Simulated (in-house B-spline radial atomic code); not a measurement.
# Bh⁵³⁺: excited configurations

Wanted: excitation energies of Bh⁵³⁺ as differences of total energies (ΔSCF).

Program: in-house B-spline radial atomic code version 1. Level of theory: Dirac-Hartree-Fock, average of configuration, Fermi nucleus, basis-set limit. These are calculated values, not measurements, unless marked.

## 1. The system

* element: bohrium (Z = 107)
* charge: +53
* electrons: 54
* configuration: [Kr] 4d10 4f8
* Hamiltonian: Dirac-Coulomb
* nucleus: Fermi, rms radius 5.973 fm

The outer shells:

[Kr] 4d10 4f8
```
[Kr] core
4d [↑↓][↑↓][↑↓][↑↓][↑↓]
4f [↑↓][↑ ][↑ ][↑ ][↑ ][↑ ][↑ ]
```

The boxes draw the filling by Hund's rule, which heavy ions in jj coupling don't follow; these runs average over all states of the configuration.

The configuration is taken from the isoelectronic series, and need not be the lowest at this charge.

The run's settings:

```ini
Z = 107
electrons = 54.0
configuration = [Kr] 4d10 4f8
hamiltonian = dirac
method = hf
spin_polarised = False
nucleus = fermi
rms_radius = 5.973322202599964
mass_number = 270
atomic_mass = 270.133366
speed_of_light = 137.035999084
```

From the earlier run of the reference: total energy -39888.848635 hartree. Levels, eight at most:

| orbital | occupation | energy (eV) | <r> (bohr) |
| --- | --- | --- | --- |
| 3d5/2 | 6 | -7918.00 | 0.1161 |
| 4s1/2 | 2 | -4827.08 | 0.2417 |
| 4p1/2 | 2 | -4601.80 | 0.2371 |
| 4p3/2 | 4 | -3976.85 | 0.2719 |
| 4d3/2 | 4 | -3629.93 | 0.2614 |
| 4d5/2 | 6 | -3519.25 | 0.2708 |
| 4f5/2 | 3.42857 | -3100.14 | 0.2457 |
| 4f7/2 | 4.57143 | -3066.85 | 0.2499 |

## 2. [Kr] 4d9 4f8 6s1

The settings differ from step 1 so:

```diff
@@ -2,3 +2,3 @@
 electrons = 54.0
-configuration = [Kr] 4d10 4f8
+configuration = [Kr] 4d9 4f8 6s1
 hamiltonian = dirac
```

Main fields of the result record, rounded:

```text
{
  "status": "converged",
  "scf [iteration, energy, orbital gradient]": [
    [1, -39643.2597297, 10.2],
    [2, -39809.1003923, 1.85],
    [3, -39816.2699647, 0.714],
    [4, -39817.3771528, 0.278],
    [5, -39817.5650027, 0.0644],
    [6, -39817.5751332, 0.00131],
    [7, -39817.5751366, 8.65e-06],
    [8, -39817.5751366, 2.03e-07]
  ],
  "energy [hartree]": {"total": -39817.5751366, "kinetic": 54731.1180704, "nuclear": -102925.985664, "coulomb": 8880.85526549, "exact_exchange": -503.562808554},
  "breit [hartree]": {"gaunt": 72.36477, "retardation": -7.344208, "frequency_dependence": -2.06458},
  "qed [hartree]": {"self_energy": 68.0959, "uehling": -22.16796, "wichmann_kroll": 1.360932},
  "recoil [hartree]": 0.04260604,
  "total_with_corrections [hartree]": -39707.2876868,
  "orbitals [hartree, bohr; first row names the columns]": [
    ["name", "occ", "eps", "<r>"],
    ["1s1/2", 2.0, -6350.5751, 0.010697],
    ["2s1/2", 2.0, -1344.9504, 0.043912],
    ["2p1/2", 2.0, -1307.2492, 0.034588],
    ["2p3/2", 4.0, -998.39483, 0.047043],
    ["3s1/2", 2.0, -425.63972, 0.11513],
    ["3p1/2", 2.0, -408.21279, 0.107],
    ["3p3/2", 4.0, -332.91014, 0.12864],
    ["3d3/2", 4.0, -306.55521, 0.1101],
    ["3d5/2", 6.0, -292.99342, 0.11614],
    ["4s1/2", 2.0, -178.88605, 0.24116],
    ["4p1/2", 2.0, -170.56746, 0.23655],
    ["4p3/2", 4.0, -147.46191, 0.27114],
    ["4d3/2", 3.6, -134.85957, 0.26031],
    ["4d5/2", 5.4, -130.76037, 0.26959],
    ["4f5/2", 3.4286, -115.41706, 0.24443],
    ["4f7/2", 4.5714, -114.18103, 0.24859],
    ["6s1/2", 1.0, -59.585721, 0.68412]
  ],
  "sum_r [bohr^k]": {"-1": 962.4806, "1": 9.55407, "2": 2.70259},
  "energy_minus_base [hartree]": 71.2734982,
  "energy_minus_base_with_corrections [hartree]": 71.2339065
}
```

It took 0.72 s on 1 thread, shared host.

energy_minus_base is the energy less that of the reference run.

## 3. Run with [Kr] 4d10 4f7 6g1

The settings differ from step 2 so:

```diff
@@ -2,3 +2,3 @@
 electrons = 54.0
-configuration = [Kr] 4d9 4f8 6s1
+configuration = [Kr] 4d10 4f7 6g1
 hamiltonian = dirac
```

Result record:

```text
{
  "status": "converged",
  "scf [iteration, energy, orbital gradient]": [
    [1, -39648.4876504, 9.3],
    [2, -39810.1908917, 1.57],
    [3, -39816.7407421, 0.61],
    [4, -39817.7671814, 0.243],
    [5, -39817.9453613, 0.0552],
    [6, -39817.9543596, 0.00103],
    [7, -39817.954362, 7.14e-06],
    [8, -39817.954362, 9.72e-08]
  ],
  "energy [hartree]": {"total": -39817.954362, "kinetic": 54718.9973222, "nuclear": -102901.495515, "coulomb": 8870.16462893, "exact_exchange": -505.620798267},
  "breit [hartree]": {"gaunt": 72.41202, "retardation": -7.351824, "frequency_dependence": -2.066979},
  "qed [hartree]": {"self_energy": 68.03873, "uehling": -22.14566, "wichmann_kroll": 1.359682},
  "recoil [hartree]": 0.04261008,
  "total_with_corrections [hartree]": -39707.6657781,
  "orbitals [hartree, bohr; first row names the columns]": [
    ["name", "occ", "eps", "<r>"],
    ["1s1/2", 2.0, -6350.6074, 0.010696],
    ["2s1/2", 2.0, -1345.0098, 0.043917],
    ["2p1/2", 2.0, -1307.2995, 0.034591],
    ["2p3/2", 4.0, -998.49023, 0.047049],
    ["3s1/2", 2.0, -425.95792, 0.11514],
    ["3p1/2", 2.0, -408.5261, 0.10701],
    ["3p3/2", 4.0, -333.23938, 0.12864],
    ["3d3/2", 4.0, -306.86588, 0.10999],
    ["3d5/2", 6.0, -293.31508, 0.11601],
    ["4s1/2", 2.0, -179.16782, 0.24111],
    ["4p1/2", 2.0, -170.89979, 0.23645],
    ["4p3/2", 4.0, -147.75617, 0.27096],
    ["4d3/2", 4.0, -135.03558, 0.26027],
    ["4d5/2", 6.0, -130.92575, 0.26957],
    ["4f5/2", 3.0, -115.74774, 0.24414],
    ["4f7/2", 4.0, -114.50569, 0.2483],
    ["6g7/2", 0.44444, -42.261662, 0.76442],
    ["6g9/2", 0.55556, -42.175811, 0.76695]
  ],
  "sum_r [bohr^k]": {"-1": 962.2511, "1": 9.650404, "2": 2.855394},
  "energy_minus_base [hartree]": 70.8942727,
  "energy_minus_base_with_corrections [hartree]": 70.8558152
}
```

Run time: 0.9 s. Hardware: 1 thread, shared host.

## 4. Run with [Kr] 4d9 4f8 7d1

The settings differ from step 3 so:

```diff
@@ -2,3 +2,3 @@
 electrons = 54.0
-configuration = [Kr] 4d10 4f7 6g1
+configuration = [Kr] 4d9 4f8 7d1
 hamiltonian = dirac
```

Result record:

```text
{
  "status": "converged",
  "scf [iteration, energy, orbital gradient]": [
    [1, -39618.3566421, 10.3],
    [2, -39784.5468628, 1.9],
    [3, -39791.8874477, 0.736],
    [4, -39793.0159325, 0.288],
    [5, -39793.2057378, 0.0655],
    [6, -39793.2162405, 0.00134],
    [7, -39793.2162443, 9.49e-06],
    [8, -39793.2162443, 1.58e-07]
  ],
  "energy [hartree]": {"total": -39793.2162443, "kinetic": 54690.0677727, "nuclear": -102830.565432, "coulomb": 8850.54295772, "exact_exchange": -503.261542789},
  "breit [hartree]": {"gaunt": 72.32353, "retardation": -7.3396, "frequency_dependence": -2.065834},
  "qed [hartree]": {"self_energy": 68.03523, "uehling": -22.14648, "wichmann_kroll": 1.359731},
  "recoil [hartree]": 0.04255091,
  "total_with_corrections [hartree]": -39683.0071174,
  "orbitals [hartree, bohr; first row names the columns]": [
    ["name", "occ", "eps", "<r>"],
    ["1s1/2", 2.0, -6351.2774, 0.010696],
    ["2s1/2", 2.0, -1345.5569, 0.043912],
    ["2p1/2", 2.0, -1307.886, 0.034587],
    ["2p3/2", 4.0, -999.01136, 0.047042],
    ["3s1/2", 2.0, -426.20344, 0.11513],
    ["3p1/2", 2.0, -408.79559, 0.10699],
    ["3p3/2", 4.0, -333.48469, 0.12863],
    ["3d3/2", 4.0, -307.13842, 0.11009],
    ["3d5/2", 6.0, -293.57442, 0.11614],
    ["4s1/2", 2.0, -179.40048, 0.24116],
    ["4p1/2", 2.0, -171.10287, 0.2365],
    ["4p3/2", 4.0, -147.98329, 0.27106],
    ["4d3/2", 3.6, -135.39138, 0.26021],
    ["4d5/2", 5.4, -131.28851, 0.26948],
    ["4f5/2", 3.4286, -115.95467, 0.24431],
    ["4f7/2", 4.5714, -114.71719, 0.24847],
    ["7d3/2", 0.4, -35.527263, 1.0894],
    ["7d5/2", 0.6, -35.023343, 1.1058]
  ],
  "sum_r [bohr^k]": {"-1": 961.5882, "1": 9.966789, "2": 3.534934},
  "energy_minus_base [hartree]": 95.6323905,
  "energy_minus_base_with_corrections [hartree]": 95.5144759
}
```

Run time: 0.82 s. Hardware: 1 thread, shared host.

## 5. Configuration [Kr] 4d10 4f7 8s1

The settings differ from step 4 so:

```diff
@@ -2,3 +2,3 @@
 electrons = 54.0
-configuration = [Kr] 4d9 4f8 7d1
+configuration = [Kr] 4d10 4f7 8s1
 hamiltonian = dirac
```

Result record:

```text
{
  "status": "converged",
  "scf [iteration, energy, orbital gradient]": [
    [1, -39636.4246839, 9.3],
    [2, -39798.1948767, 1.58],
    [3, -39804.680934, 0.629],
    [4, -39805.6990976, 0.254],
    [5, -39805.8764283, 0.0552],
    [6, -39805.8852949, 0.00103],
    [7, -39805.8852972, 6.91e-06],
    [8, -39805.8852972, 1.27e-07]
  ],
  "energy [hartree]": {"total": -39805.8852972, "kinetic": 54713.3686359, "nuclear": -102851.709023, "coulomb": 8837.89590009, "exact_exchange": -505.440810264},
  "breit [hartree]": {"gaunt": 72.43234, "retardation": -7.354033, "frequency_dependence": -2.066704},
  "qed [hartree]": {"self_energy": 68.06116, "uehling": -22.1534, "wichmann_kroll": 1.360116},
  "recoil [hartree]": 0.04259351,
  "total_with_corrections [hartree]": -39695.5632213,
  "orbitals [hartree, bohr; first row names the columns]": [
    ["name", "occ", "eps", "<r>"],
    ["1s1/2", 2.0, -6351.1414, 0.010697],
    ["2s1/2", 2.0, -1345.5886, 0.043917],
    ["2p1/2", 2.0, -1307.8642, 0.034592],
    ["2p3/2", 4.0, -999.06744, 0.04705],
    ["3s1/2", 2.0, -426.58132, 0.11515],
    ["3p1/2", 2.0, -409.14017, 0.10702],
    ["3p3/2", 4.0, -333.86244, 0.12865],
    ["3d3/2", 4.0, -307.48046, 0.10999],
    ["3d5/2", 6.0, -293.9324, 0.11602],
    ["4s1/2", 2.0, -179.79622, 0.24105],
    ["4p1/2", 2.0, -171.52237, 0.2364],
    ["4p3/2", 4.0, -148.36524, 0.27087],
    ["4d3/2", 4.0, -135.64454, 0.26018],
    ["4d5/2", 6.0, -131.53134, 0.26946],
    ["4f5/2", 3.0, -116.36094, 0.24403],
    ["4f7/2", 4.0, -115.11803, 0.24818],
    ["8s1/2", 1.0, -30.14356, 1.3463]
  ],
  "sum_r [bohr^k]": {"-1": 961.786, "1": 10.22862, "2": 4.207225},
  "energy_minus_base [hartree]": 82.9633376,
  "energy_minus_base_with_corrections [hartree]": 82.958372
}
```

Wall time 0.78 s (1 thread, shared host).

Radial density 4πr²n(r) and radial functions P(r) = rR(r):

| r (bohr) | 4πr²n | 4f7/2 | 8s1/2 |
| --- | --- | --- | --- |
| 0.00130 | 71.96 | 0.0000 | 0.1440 |
| 0.00200 | 107.1 | 0.0000 | 0.1689 |
| 0.00308 | 146.6 | 0.0000 | 0.1840 |
| 0.00475 | 177.8 | 0.0001 | 0.1743 |
| 0.00731 | 183.2 | 0.0003 | 0.1191 |
| 0.0112 | 163.7 | 0.0014 | 0.0028 |
| 0.0173 | 161.0 | 0.0066 | -0.1605 |
| 0.0266 | 202.0 | 0.0284 | -0.2635 |
| 0.0410 | 203.7 | 0.1107 | -0.1283 |
| 0.0631 | 176.3 | 0.3648 | 0.2419 |
| 0.0972 | 209.1 | 0.9545 | 0.2908 |
| 0.150 | 130.0 | 1.8023 | -0.3334 |
| 0.230 | 130.3 | 2.1394 | -0.1735 |
| 0.354 | 55.25 | 1.3279 | 0.5591 |
| 0.545 | 2.680 | 0.3105 | -0.6690 |
| 0.839 | 0.5340 | 0.0158 | 0.7283 |
| 1.29 | 0.6817 | 0.0001 | -0.8256 |
| 1.99 | 0.2300 | 0.0000 | -0.4796 |
| 3.06 | 2.660e-05 | 0.0000 | -0.0052 |
| 4.71 | 3.015e-09 | 0.0000 | -0.0001 |

Clear maxima of the radial density (full grid of the record): 0.0059, 0.033, 0.097, 0.23, 0.84, 1.6 bohr.

## 6. [Kr] 4d9 4f8 8s1

The settings differ from step 5 so:

```diff
@@ -2,3 +2,3 @@
 electrons = 54.0
-configuration = [Kr] 4d10 4f7 8s1
+configuration = [Kr] 4d9 4f8 8s1
 hamiltonian = dirac
```

Result record:

```text
{
  "status": "converged",
  "scf [iteration, energy, orbital gradient]": [
    [1, -39613.0202233, 10.2],
    [2, -39779.7027053, 1.85],
    [3, -39786.8285161, 0.715],
    [4, -39787.9320184, 0.28],
    [5, -39788.120042, 0.0644],
    [6, -39788.1300635, 0.00125],
    [7, -39788.1300671, 8.95e-06],
    [8, -39788.1300671, 2.23e-07]
  ],
  "energy [hartree]": {"total": -39788.1300671, "kinetic": 54690.6422276, "nuclear": -102814.810053, "coulomb": 8839.25877004, "exact_exchange": -503.221012092},
  "breit [hartree]": {"gaunt": 72.32491, "retardation": -7.338751, "frequency_dependence": -2.065407},
  "qed [hartree]": {"self_energy": 68.0573, "uehling": -22.15441, "wichmann_kroll": 1.360176},
  "recoil [hartree]": 0.04256225,
  "total_with_corrections [hartree]": -39677.9036914,
  "orbitals [hartree, bohr; first row names the columns]": [
    ["name", "occ", "eps", "<r>"],
    ["1s1/2", 2.0, -6351.4951, 0.010696],
    ["2s1/2", 2.0, -1345.8015, 0.043912],
    ["2p1/2", 2.0, -1308.1226, 0.034587],
    ["2p3/2", 4.0, -999.25063, 0.047041],
    ["3s1/2", 2.0, -426.43165, 0.11513],
    ["3p1/2", 2.0, -409.02054, 0.10699],
    ["3p3/2", 4.0, -333.70421, 0.12862],
    ["3d3/2", 4.0, -307.36187, 0.11009],
    ["3d5/2", 6.0, -293.79623, 0.11613],
    ["4s1/2", 2.0, -179.60442, 0.24113],
    ["4p1/2", 2.0, -171.30178, 0.23648],
    ["4p3/2", 4.0, -148.17731, 0.27103],
    ["4d3/2", 3.6, -135.58425, 0.26018],
    ["4d5/2", 5.4, -131.48002, 0.26944],
    ["4f5/2", 3.4286, -116.15129, 0.24426],
    ["4f7/2", 4.5714, -114.91313, 0.24842],
    ["8s1/2", 1.0, -30.138292, 1.3466]
  ],
  "sum_r [bohr^k]": {"-1": 961.4412, "1": 10.21306, "2": 4.198089},
  "energy_minus_base [hartree]": 100.718568,
  "energy_minus_base_with_corrections [hartree]": 100.617902
}
```

It took 0.78 s on 1 thread, shared host.

## 7. Energies above the reference

| net move | configuration | energy above the reference (eV) | with Breit, QED, recoil (eV) | largest <r> (bohr) |
| --- | --- | --- | --- | --- |
| 4f → 6g | [Kr] 4d10 4f7 6g1 | 1929.13 | 1928.08 | 0.767 |
| 4d → 6s | [Kr] 4d9 4f8 6s1 | 1939.45 | 1938.37 | 0.684 |
| 4f → 8s | [Kr] 4d10 4f7 8s1 | 2257.55 | 2257.41 | 1.35 |
| 4d → 7d | [Kr] 4d9 4f8 7d1 | 2602.29 | 2599.08 | 1.11 |
| 4d → 8s | [Kr] 4d9 4f8 8s1 | 2740.69 | 2737.95 | 1.35 |

Quantum defects of the promoted electron, δ = n − ζ/√(−2ε) with ζ = 54 and ε its orbital energy in hartree:

| promotion | δ |
| --- | --- |
| 4f → 6g | 0.123 |
| 4d → 6s | 1.053 |
| 4f → 8s | 1.045 |
| 4d → 7d | 0.566 |
| 4d → 8s | 1.045 |

**Reading.** At the bottom stands 4f → 6g (1929.13 eV), at the top 4d → 8s (2740.69 eV). Of those tabulated, the defect is largest for 6s (1.05) and least for 6g (0.12); at this charge much of the defect is relativistic. Two partly filled shells share a symmetry and can mix in the average, which may lower the energy, for: 4d → 7d. These are averages over configurations, without correlation, not spectroscopic levels.
